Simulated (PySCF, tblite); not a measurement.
# C4H6GeO: geometry, infrared bands, NMR shifts and spin-spin couplings

What infrared bands, NMR shifts and spin-spin couplings should C4H6GeO (`C=[C]1C=C[O][GeH2]1`) show?

The runs use tblite 0.8.0 and PySCF 2.14.0, with density-fitted response routines of our own; the level of theory stands in each step. All values are computed, except where a source is named. Atoms count from 0, in the outputs and in this text.

## (1) The molecule as given

12 atoms, charge 0, multiplicity 1; geometry from: force field or distance geometry start.

Bonds of the start (Å): C0–C1 1.34, C1–C2 1.46, C2–C3 1.35, C3–O4 1.39, O4–Ge5 1.80, Ge5–C1 1.89, C0–H6 1.07, C0–H7 1.09, C2–H8 1.08, C3–H9 1.09, Ge5–H10 1.55, Ge5–H11 1.55.

## (2) Optimising the geometry with GFN2-xTB

The job: settings as JSON, then the geometry in Å.

```
{"job": {"kind": "relax", "xc": "GFN2-xTB", "basis": "xTB"}, "charge": 0, "multiplicity": 1}
C      1.879800    -0.187400    -0.309300
C      0.558800    -0.086600    -0.107000
C     -0.364100    -1.215400    -0.043700
C     -1.642300    -0.845400     0.172100
O     -1.893800     0.512500     0.343700
Ge    -0.402100     1.510200     0.186100
H      2.337100    -1.146600    -0.466800
H      2.492300     0.710300    -0.323900
H     -0.070600    -2.247300    -0.180200
H     -2.442400    -1.583200     0.246800
H     -0.428400     2.401200    -1.079800
H     -0.023000     2.177100     1.536000
```

Launch:

```
OMP_NUM_THREADS=1 python probes_run.py task.json out
```

The driver reads the jobs from task.json and runs them one after another.

Log:

```text
step      E/eV     max force
  0    -477.76872    1.889
  1    -477.85173    1.032
  2    -477.90979    0.589
  3    -477.94583    0.624
  4    -477.98234    0.646
  5    -478.00754    0.724
  6    -478.03266    0.595
  7    -478.05243    0.556
  8    -478.06646    0.516
  9    -478.07785    0.407
 10    -478.08763    0.285
 11    -478.09462    0.180
 12    -478.09809    0.156
 13    -478.10030    0.181
 14    -478.10249    0.203
 15    -478.10467    0.153
 16    -478.10634    0.131
 17    -478.10753    0.101
 18    -478.10872    0.117
 19    -478.11026    0.146
 20    -478.11195    0.114
 21    -478.11313    0.090
 22    -478.11372    0.058
 23    -478.11410    0.076
 24    -478.11441    0.066
 25    -478.11459    0.033
 26    -478.11467    0.020
 27    -478.11472    0.018
 28    -478.11476    0.016
 29    -478.11478    0.012
 30    -478.11480    0.009
```

Relaxation path:

```csv
step,energy from step 0 (eV),largest force (eV/Å)
0,0.0000,1.8887
1,-0.0830,1.0322
2,-0.1411,0.5887
3,-0.1771,0.6243
4,-0.2136,0.6464
5,-0.2388,0.7238
6,-0.2639,0.5951
7,-0.2837,0.5559
8,-0.2977,0.5161
9,-0.3091,0.4067
10,-0.3189,0.2855
11,-0.3259,0.1802
12,-0.3294,0.1558
13,-0.3316,0.1808
14,-0.3338,0.2027
15,-0.3360,0.1531
16,-0.3376,0.1306
17,-0.3388,0.1011
18,-0.3400,0.1166
19,-0.3415,0.1457
20,-0.3432,0.1142
21,-0.3444,0.0896
22,-0.3450,0.0583
23,-0.3454,0.0762
24,-0.3457,0.0658
25,-0.3459,0.0330
26,-0.3460,0.0200
27,-0.3460,0.0185
28,-0.3460,0.0164
29,-0.3461,0.0116
30,-0.3461,0.0092
```

Distances of close pairs at the start and the end, largest changes first:

```csv
bond,before (Å),after (Å),change (Å)
C1–Ge5,1.887,1.973,+0.086
Ge5–H11,1.553,1.509,-0.044
C3–O4,1.392,1.348,-0.044
Ge5–H10,1.548,1.509,-0.039
O4–Ge5,1.802,1.826,+0.025
C2–C3,1.348,1.338,-0.010
C0–H7,1.087,1.077,-0.010
C3–H9,1.091,1.082,-0.009
```

The next job starts from the end point, and lists it.

## (3) Vibrational analysis with GFN2-xTB

The job: settings as JSON, then the geometry in Å.

```
{"job": {"kind": "ir", "xc": "GFN2-xTB", "basis": "xTB"}, "charge": 0, "multiplicity": 1}
C      1.963372    -0.280111    -0.331562
C      0.657215    -0.127244    -0.115654
C     -0.328494    -1.189107    -0.052346
C     -1.586401    -0.796466     0.177062
O     -1.898062     0.505272     0.337271
Ge    -0.386541     1.518845     0.187311
H      2.394724    -1.258218    -0.481925
H      2.640079     0.556499    -0.365700
H     -0.054215    -2.221043    -0.183520
H     -2.437144    -1.460023     0.253093
H     -0.671673     2.478886    -0.941508
H     -0.291661     2.272025     1.491450
```

Log:

```text
mode    cm-1     km/mol
  1     115.6      2.38
  2     262.4      0.27
  3     276.3      2.46
  4     350.7     30.18
  5     390.1     39.25
  6     473.8     42.17
  7     529.6     58.97
  8     529.9      6.62
  9     550.5      5.66
 10     595.0     43.40
 11     672.5      5.78
 12     766.2     26.49
 13     795.3     17.52
 14     813.0    251.24
 15     853.2     14.50
 16     866.1     21.67
 17     953.1      9.25
 18    1046.7    153.30
 19    1158.0     17.03
 20    1176.3     72.50
 21    1292.5     22.58
 22    1405.5      0.54
 23    1607.3    228.30
 24    1643.2      9.01
 25    1898.9    238.29
 26    1956.2    544.07
 27    3053.3     33.37
 28    3073.9     19.98
 29    3113.8     13.29
 30    3119.7     41.31
```

The strongest bands and the atoms that carry them (share of the mass-weighted mode):

```csv
cm⁻¹,km/mol,atoms
530,59.0,"C1 37 %, H10 18 %, H11 18 %"
595,43.4,"H10 40 %, H11 40 %"
813,251.2,"H10 49 %, H11 49 %"
1047,153.3,"H8 33 %, O4 31 %, C3 20 %"
1176,72.5,"H8 37 %, H9 28 %, C3 12 %, O4 11 %"
1607,228.3,"C2 42 %, C3 41 %"
1899,238.3,"H10 50 %, H11 49 %"
1956,544.1,"H11 50 %, H10 49 %"
```

## (4) NMR shieldings: PBE0/pcSseg-1

Settings changed since step 3:

```diff
@@ -1,2 +1,2 @@
-{"job": {"kind": "ir", "xc": "GFN2-xTB", "basis": "xTB"}, "charge": 0, "multiplicity": 1}
+{"job": {"kind": "nmr", "xc": "PBE0", "basis": "pcSseg-1"}, "charge": 0, "multiplicity": 1}
 C      1.963372    -0.280111    -0.331562
```

Method: GIAO PBE0/pcSseg-1 NMR shielding, non-relativistic, gas phase.

Log:

```text
coarse grid: 48152 points
cycle   1  E = -2307.3209543780  dE =  2.664e-01  |g| = 1.086e+00  |ddm| = 3.456e+00
cycle   2  E = -2307.1535798924  dE =  1.674e-01  |g| = 1.426e+00  |ddm| = 1.590e+00
cycle   3  E = -2307.4407845122  dE = -2.872e-01  |g| = 2.652e-01  |ddm| = 1.153e+00
cycle   4  E = -2307.4518400061  dE = -1.106e-02  |g| = 9.681e-02  |ddm| = 2.626e-01
cycle   5  E = -2307.4535271055  dE = -1.687e-03  |g| = 3.100e-02  |ddm| = 1.093e-01
cycle   6  E = -2307.4537815724  dE = -2.545e-04  |g| = 6.833e-03  |ddm| = 3.281e-02
cycle   7  E = -2307.4537907438  dE = -9.171e-06  |g| = 1.745e-03  |ddm| = 6.650e-03
final grid: 101312 points
cycle   8  E = -2307.4538034262  dE =  1.642e-06  |g| = 3.068e-03  |ddm| = 4.269e-03
cycle   9  E = -2307.4537974588  dE =  5.967e-06  |g| = 5.671e-03  |ddm| = 7.433e-03
cycle  10  E = -2307.4538058611  dE = -8.402e-06  |g| = 1.431e-04  |ddm| = 4.906e-03
cycle  11  E = -2307.4538058659  dE = -4.814e-09  |g| = 4.512e-05  |ddm| = 1.699e-04
cycle  12  E = -2307.4538058663  dE = -4.006e-10  |g| = 7.232e-06  |ddm| = 3.853e-05
converged SCF energy = -2307.4538058663

GIAO shielding tensors (ppm)
atom      isotropic    diamagn.    paramagn.     s11        s22        s33       span
  0 C       64.774     251.348    -186.574    -41.358     76.071    159.607    200.965
  1 C       35.854     262.954    -227.099    -64.072     33.094    138.542    202.614
  2 C       71.836     253.425    -181.589    -19.349    100.109    134.747    154.095
  3 C       20.585     248.189    -227.604    -72.498     38.567     95.686    168.184
  4 O      200.608     401.897    -201.289     80.305    229.596    291.922    211.617
  5 Ge    1356.516    2754.905   -1398.389   1265.263   1274.301   1529.985    264.722
  6 H       25.645      30.485      -4.840     22.727     24.256     29.952      7.225
  7 H       26.296      30.327      -4.031     23.407     24.038     31.442      8.036
  8 H       25.814      32.453      -6.639     24.836     25.539     27.068      2.232
  9 H       24.649      29.034      -4.384     21.886     25.786     26.276      4.390
 10 H       26.068      28.071      -2.003     19.684     21.215     37.305     17.621
 11 H       26.068      28.074      -2.006     19.686     21.213     37.304     17.619
```

It took 17 s on 1 thread of Arm Neoverse V1, shared host; peak memory 0.68 GiB.

Shifts follow as δ = σ(reference) − σ, with reference shieldings (ppm) from runs at the same level and on the same kind of geometry: 1H TMS 31.72, 13C TMS 186.9, 17O H2O 336.1, 73Ge GeMe4 1331. The references are single molecules in the gas phase, so shifts against H2O, NH3, PH3, H3PO4 or CFCl3 are not on the usual liquid scales and can be off by tens of ppm. Atoms listed in one row are averaged.

```csv
atoms,environment,σ (ppm),δ (ppm)
C3,alkene carbon bearing oxygen,20.6,166.3
C1,fully substituted alkene carbon,35.9,151.1
C0,terminal =CH2 carbon,64.8,122.2
C2,β carbon of an enol-ether or enamine type C=C,71.8,115.1
H9,hydrogen on an alkene carbon bearing oxygen,24.65,7.07
H6,hydrogen on a terminal =CH2 carbon,25.64,6.07
H8,hydrogen on a β carbon of an enol-ether or enamine type C=C,25.81,5.90
"H10, H11","hydrogen on a germanium bonded to C, O, in a 5-membered ring",26.07,5.65
H7,hydrogen on a terminal =CH2 carbon,26.30,5.42
O4,"oxygen bonded to C, Ge, in a 5-membered ring",200.6,135.5
Ge5,"germanium bonded to C, O, 2 H, in a 5-membered ring",1357,-26
```

The run also stored atomic charges by several schemes (e):

```csv
atoms,Mulliken,IAO,Hirshfeld,ESP fit
C0,-0.09,-0.33,-0.12,-0.66
C1,-0.56,-0.21,-0.09,0.18
C2,-0.13,-0.27,-0.11,-0.47
C3,0.24,0.08,0.03,0.11
O4,-0.64,-0.55,-0.23,-0.39
Ge5,0.80,0.83,0.43,0.52
```

Mayer bond orders: C0–C1 1.91, C1–C2 1.04, C2–C3 1.72, C3–O4 1.04, O4–Ge5 0.73, Ge5–C1 0.83.

Ring of atoms C1, C2, C3, O4, Ge5: NICS(0) -2.5, NICS(1) -2.4, NICS(1)zz -1.4 ppm (means of both faces).

## (5) J couplings: B3LYP/pcSseg-1+pcJ-1

Settings changed since step 4:

```diff
@@ -1,2 +1,2 @@
-{"job": {"kind": "nmr", "xc": "PBE0", "basis": "pcSseg-1"}, "charge": 0, "multiplicity": 1}
+{"job": {"kind": "j", "xc": "B3LYP", "basis": "pcJ-1"}, "charge": 0, "multiplicity": 1}
 C      1.963372    -0.280111    -0.331562
```

Method: B3LYP/pcJ-1 Ge:pcSseg-1 indirect spin-spin coupling, non-relativistic, gas phase.

Log:

```text
coarse grid: 48152 points
cycle   1  E = -2307.9140968316  dE =  2.262e-01  |g| = 1.191e+00  |ddm| = 3.297e+00
cycle   2  E = -2307.6394366840  dE =  2.747e-01  |g| = 1.696e+00  |ddm| = 1.833e+00
cycle   3  E = -2308.0536688256  dE = -4.142e-01  |g| = 3.424e-01  |ddm| = 1.387e+00
cycle   4  E = -2308.0715663988  dE = -1.790e-02  |g| = 1.232e-01  |ddm| = 3.132e-01
cycle   5  E = -2308.0741762336  dE = -2.610e-03  |g| = 4.785e-02  |ddm| = 1.396e-01
cycle   6  E = -2308.0747819056  dE = -6.057e-04  |g| = 1.002e-02  |ddm| = 4.737e-02
cycle   7  E = -2308.0748016247  dE = -1.972e-05  |g| = 2.956e-03  |ddm| = 9.969e-03
cycle   8  E = -2308.0748034199  dE = -1.795e-06  |g| = 1.241e-03  |ddm| = 3.094e-03
final grid: 101312 points
cycle   9  E = -2308.0747848772  dE =  1.155e-06  |g| = 2.463e-03  |ddm| = 3.299e-03
cycle  10  E = -2308.0747797242  dE =  5.153e-06  |g| = 5.065e-03  |ddm| = 6.132e-03
cycle  11  E = -2308.0747864621  dE = -6.738e-06  |g| = 2.340e-04  |ddm| = 4.130e-03
cycle  12  E = -2308.0747864747  dE = -1.267e-08  |g| = 5.096e-05  |ddm| = 2.186e-04
cycle  13  E = -2308.0747864754  dE = -6.230e-10  |g| = 1.591e-05  |ddm| = 6.023e-05
converged SCF energy = -2308.0747864754

Indirect spin-spin couplings (Hz)
  i      j    bonds     total        FC       PSO       DSO        SD
  0 C    1 C    1     78.820    87.930    -9.370     0.260         -
  0 C    2 C    2      0.419     0.605    -0.182    -0.005         -
  0 C    3 C    3      8.165     7.518     0.725    -0.078         -
  0 C    4 O    3      0.123    -0.536     0.597     0.062         -
  0 C    6 H    1    165.126   164.011     0.430     0.686         -
  0 C    7 H    1    167.561   166.283     0.568     0.709         -
  0 C    8 H    3      4.930     5.219    -0.269    -0.019         -
  0 C    9 H    4     -1.123    -1.249     0.507    -0.380         -
  0 C   10 H    3      1.504     1.811     0.100    -0.407         -
  0 C   11 H    3      1.498     1.804     0.100    -0.406         -
  1 C    2 C    1     53.580    56.626    -3.398     0.351         -
  1 C    3 C    2      0.272     0.190     0.008     0.074         -
  1 C    4 O    2      0.667     0.044     0.630    -0.007         -
  1 C    6 H    2     -0.657     0.969    -1.391    -0.235         -
  1 C    7 H    2     -1.088     0.310    -1.202    -0.197         -
  1 C    8 H    2      5.159     5.538    -0.300    -0.078         -
  1 C    9 H    3      7.684     7.692     0.391    -0.399         -
  1 C   10 H    2     11.605    12.402     0.003    -0.800         -
  1 C   11 H    2     11.601    12.398     0.003    -0.800         -
  2 C    3 C    1     81.300    89.550    -8.554     0.304         -
  2 C    4 O    2      3.828     1.603     2.232    -0.007         -
  2 C    6 H    3      8.527     8.645    -0.239     0.120         -
  2 C    7 H    3     12.808    12.853     0.358    -0.403         -
  2 C    8 H    1    176.513   174.913     0.533     1.067         -
  2 C    9 H    2     13.135    14.186    -0.705    -0.346         -
  2 C   10 H    3      2.037     2.563     0.130    -0.657         -
  2 C   11 H    3      2.044     2.570     0.130    -0.657         -
  3 C    4 O    1     29.729    24.043     5.870    -0.184         -
  3 C    6 H    4     -1.435    -1.576     0.377    -0.235         -
  3 C    7 H    4     -0.945    -0.975     0.406    -0.376         -
  3 C    8 H    2     10.296    11.700    -1.146    -0.258         -
  3 C    9 H    1    190.747   189.913    -0.304     1.138         -
  3 C   10 H    3      1.626     2.116     0.180    -0.670         -
  3 C   11 H    3      1.637     2.128     0.180    -0.671         -
  4 O    6 H    4      0.401     0.237    -0.035     0.199         -
  4 O    7 H    4      0.665     0.333     0.063     0.269         -
  4 O    8 H    3     -2.252    -2.781     0.272     0.257         -
  4 O    9 H    2    -21.639   -21.873     0.197     0.037         -
  4 O   10 H    2     -7.925    -8.119    -0.070     0.264         -
  4 O   11 H    2     -7.941    -8.136    -0.069     0.264         -
  6 H    7 H    2      0.590     0.024     3.829    -3.262         -
  6 H    8 H    4     -0.774    -0.915    -1.041     1.181         -
  6 H    9 H    5      1.430     1.460     0.986    -1.017         -
  6 H   10 H    4     -1.226    -0.512     1.028    -1.742         -
  6 H   11 H    4     -1.230    -0.517     1.028    -1.741         -
  7 H    8 H    4     -1.097    -1.038     1.517    -1.575         -
  7 H    9 H    5      1.946     2.131     1.364    -1.550         -
  7 H   10 H    4     -1.743    -1.157     0.108    -0.694         -
  7 H   11 H    4     -1.740    -1.156     0.107    -0.691         -
  8 H    9 H    3      5.091     5.177     0.444    -0.530         -
  8 H   10 H    4      0.262     1.241     1.270    -2.249         -
  8 H   11 H    4      0.263     1.242     1.271    -2.250         -
 10 H   11 H    2     34.016    37.549     1.105    -4.638         -
```

Run time: 37 s. Hardware: 1 thread of Arm Neoverse V1, shared host; peak memory 0.93 GiB.

A choice of the couplings up to four bonds, sorted by the number of bonds, with means over like pairs; isotopes 13C, 1H, 17O:

```csv
pair,bonds,J (Hz),Fermi contact (Hz),dihedral (°)
C3–H9,1,190.7,189.9,–
C2–H8,1,176.5,174.9,–
C0–H7,1,167.6,166.3,–
C0–H6,1,165.1,164.0,–
C2–C3,1,81.3,89.5,–
C0–C1,1,78.8,87.9,–
C1–C2,1,53.6,56.6,–
C3–O4,1,29.7,24.0,–
H10–H11,2,34.0,37.5,–
O4–H9,2,-21.6,-21.9,–
C2–H9,2,13.1,14.2,–
C1–H10,2,11.6,12.4,–
C3–H8,2,10.3,11.7,–
O4–H10,2,-7.9,-8.1,–
C1–H8,2,5.2,5.5,–
C2–O4,2,3.8,1.6,–
C1–H7,2,-1.1,0.3,–
C2–H7,3,12.8,12.9,-180
C2–H6,3,8.5,8.6,0
C0–C3,3,8.2,7.5,180
C1–H9,3,7.7,7.7,180
H8–H9,3,5.1,5.2,0
C0–H8,3,4.9,5.2,0
O4–H8,3,-2.3,-2.8,180
C2–H10,3,2.0,2.6,-107
C3–H10,3,1.6,2.1,122
H7–H10,4,-1.7,-1.2,–
C3–H6,4,-1.4,-1.6,–
H6–H10,4,-1.2,-0.5,–
C0–H9,4,-1.1,-1.2,–
H7–H8,4,-1.1,-1.0,–
```

The spin-dipole term was not solved, so all couplings lack that part.

The response was solved for the nuclei of C, H alone, so couplings that need other nuclei can be missing.

Quadrupole couplings from the field gradients of the same density:

```csv
atom,isotope,eQq/h (MHz),η
Ge5,73Ge,-97.5,0.03
O4,17O,-8.915,0.37
```

Shifts (PBE0/pcSseg-1, unscaled) and these couplings together give the proton spectrum at 600 MHz below.

1H NMR δ 7.07 (dt, J = 5.1, 1.7 Hz, 1H), 6.07 (q, J = 1.3 Hz, 1H), 5.90 (dd, J = 5.1, 1.1 Hz, 1H), 5.65 (t, J = 1.5 Hz, 2H), 5.42 (quint, J = 1.6 Hz, 1H). The letters are first-order; like nuclei with unlike couplings give more lines.

## (6) Results

| quantity | value |
| --- | --- |
| strongest single infrared mode (GFN2-xTB) | 1956 cm⁻¹, 544 km/mol |
| zero-point energy (GFN2-xTB) | 50.5 kcal/mol |
| 13C shifts against TMS (PBE0/pcSseg-1) | 166.3, 151.1, 122.2, 115.1 ppm |
| 1H shifts against TMS (PBE0/pcSseg-1, means over atoms taken as alike) | 7.07, 6.07, 5.90, 5.65, 5.42 ppm |
| 17O shifts against H2O (PBE0/pcSseg-1) | 135.5 ppm |
| 73Ge shifts against GeMe4 (PBE0/pcSseg-1) | -26 ppm |
| largest coupling of the table (B3LYP/pcSseg-1+pcJ-1) | 1J(C,H) C3–H9, 190.7 Hz |

**Reading.** Relaxing lowered the energy by 0.346 eV in 30 steps; the close pair that moved most is C1–Ge5, from 1.887 to 1.973 Å. All 30 modes are real, so the xTB geometry is a minimum. The strongest single mode, at 1956 cm⁻¹, moves mainly H11 and H10. Unscaled tight-binding wavenumbers are off by several per cent, some by more. Its intensities can rank the bands wrongly. H9 (hydrogen on an alkene carbon bearing oxygen) lies farthest downfield among hydrogen, at 7.07 ppm; olefinic region. At PBE0/pcSseg-1: The largest span, 265 ppm, is at Ge5, where the paramagnetic term is -1398 ppm. In the run at B3LYP/pcSseg-1+pcJ-1, the largest coupling of the table is C3–H9, 190.7 Hz, of which the Fermi-contact term gives 189.9 Hz. Couplings across rotatable bonds belong to this one conformer; where others are populated, the observed values are averages. Spin-orbit coupling is left out, which matters for shieldings and couplings at and beside the heavy atoms.
